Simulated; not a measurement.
# KRb3W2O8: the cost of one run

Program: an electronic-structure code. Level of theory: DFT PBE+U+D3(BJ), scalar-relativistic, plane waves, PAW. These are calculated values, not measurements.

3 further runs of the same task are left out: 3 set aside as unsound or not needed.

### Step 1. The system as given

Symmetry: P-3m1, No. 164, trigonal system. The conventional cell has a = 6.185 Å, b = 6.185 Å, c = 7.932 Å, α = 90.00°, β = 90.00°, γ = 120.00°. Around Rb (site symmetry -3m) lie 6 O at 3.06 Å. Rb (site symmetry 3m) is surrounded by 1 O at 2.68 Å. Na (site symmetry -3m) has 6 O at 2.46 Å as nearest neighbours. Around W (site symmetry 3m) lie 4 O at 1.78 to 1.80 Å. O (site symmetry m) has 1 W at 1.80 Å and 1 Na at 2.46 Å as nearest neighbours. O (site symmetry 3m) has 1 W at 1.78 Å as nearest neighbours.

Coordinates:

```cif
data_structure
_symmetry_space_group_name_H-M 'P 1'
_symmetry_Int_Tables_number 1
_cell_length_a 6.1848
_cell_length_b 6.1848
_cell_length_c 7.9321
_cell_angle_alpha 90.000
_cell_angle_beta 90.000
_cell_angle_gamma 120.000
_cell_volume 262.77
loop_
_atom_site_label
_atom_site_type_symbol
_atom_site_fract_x
_atom_site_fract_y
_atom_site_fract_z
_atom_site_occupancy
Rb1 Rb 0.00000 0.00000 0.50000 1
Rb2 Rb 0.66667 0.33333 0.15743 1
Rb3 Rb 0.33333 0.66667 0.84257 1
Na1 Na 0.00000 0.00000 0.00000 1
W1 W 0.66667 0.33333 0.71988 1
W2 W 0.33333 0.66667 0.28012 1
O1 O 0.82305 0.64610 0.80234 1
O2 O 0.82305 0.17695 0.80234 1
O3 O 0.35390 0.17695 0.80234 1
O4 O 0.17695 0.35390 0.19766 1
O5 O 0.17695 0.82305 0.19766 1
O6 O 0.64610 0.82305 0.19766 1
O7 O 0.66667 0.33333 0.49513 1
O8 O 0.33333 0.66667 0.50487 1
```

It goes back to an entry of the Materials Project, which need not be the stable form.

It is the result of an earlier relaxation at this level (volume 18.77 Å³/atom; gap on the mesh: 4.81 eV).

Reference energy of this cell: -36596.1601 eV (14 atoms, 6×6×4 mesh, zero smearing).

### Step 2. Next: Na replaced by K

All Na sites take K; the start cell is scaled by the change of radius.

The cell holds 3 Rb, 1 K, 2 W, 8 O: a = 6.259 Å, b = 6.259 Å, c = 8.027 Å, α = 90.00°, β = 90.00°, γ = 120.00°.

### Step 3. Probe: one point at the start

The input, input.yaml:

```yaml
crystal:
  lattice:
    - [6.2586982437, 0.0, 0.0]
    - [-3.1293491219, 5.4201916736, 0.0]
    - [0.0, 0.0, 8.0268205309]
  atoms:
    - { symbol: Rb, position: [0.0, 0.0, 0.5] }
    - { symbol: Rb, position: [0.6666666667, 0.3333333333, 0.1574325816] }
    - { symbol: Rb, position: [0.3333333333, 0.6666666667, 0.8425674184] }
    - { symbol: K, position: [0.0, 0.0, 0.0] }
    - { symbol: W, position: [0.6666666667, 0.3333333333, 0.7198760547] }
    - { symbol: W, position: [0.3333333333, 0.6666666667, 0.2801239453] }
    - { symbol: O, position: [0.8230518739, 0.6461037477, 0.8023432893] }
    - { symbol: O, position: [0.8230518739, 0.1769481261, 0.8023432893] }
    - { symbol: O, position: [0.3538962523, 0.1769481261, 0.8023432893] }
    - { symbol: O, position: [0.1769481261, 0.3538962523, 0.1976567107] }
    - { symbol: O, position: [0.1769481261, 0.8230518739, 0.1976567107] }
    - { symbol: O, position: [0.6461037477, 0.8230518739, 0.1976567107] }
    - { symbol: O, position: [0.6666666667, 0.3333333333, 0.4951258943] }
    - { symbol: O, position: [0.3333333333, 0.6666666667, 0.5048741057] }
basis:
  ecutwfc: 420
kpoints:
  mp_grid: { grid: [3, 3, 2] }
hamiltonian:
  xc: pbe
  dispersion: d3bj
  hubbard: { sites: [{ species: W, l: d, u_eff: 6.2 }] }
scf:
  occupations: { method: gaussian, width: 0.1 }
output:
  forces: true
  stress: true
  eigenvalues: true
```

Started as:

```
$ dft run input.yaml --threads 2 --pin off --max-ram 5120MiB --backend cpu --events-out ev --progress --plain --runs-dir out
```

Q: Estimate wall time and peak memory on 2 threads of Arm Neoverse V2, shared host.

About 5.5 s, with a peak of 0.66 GiB.
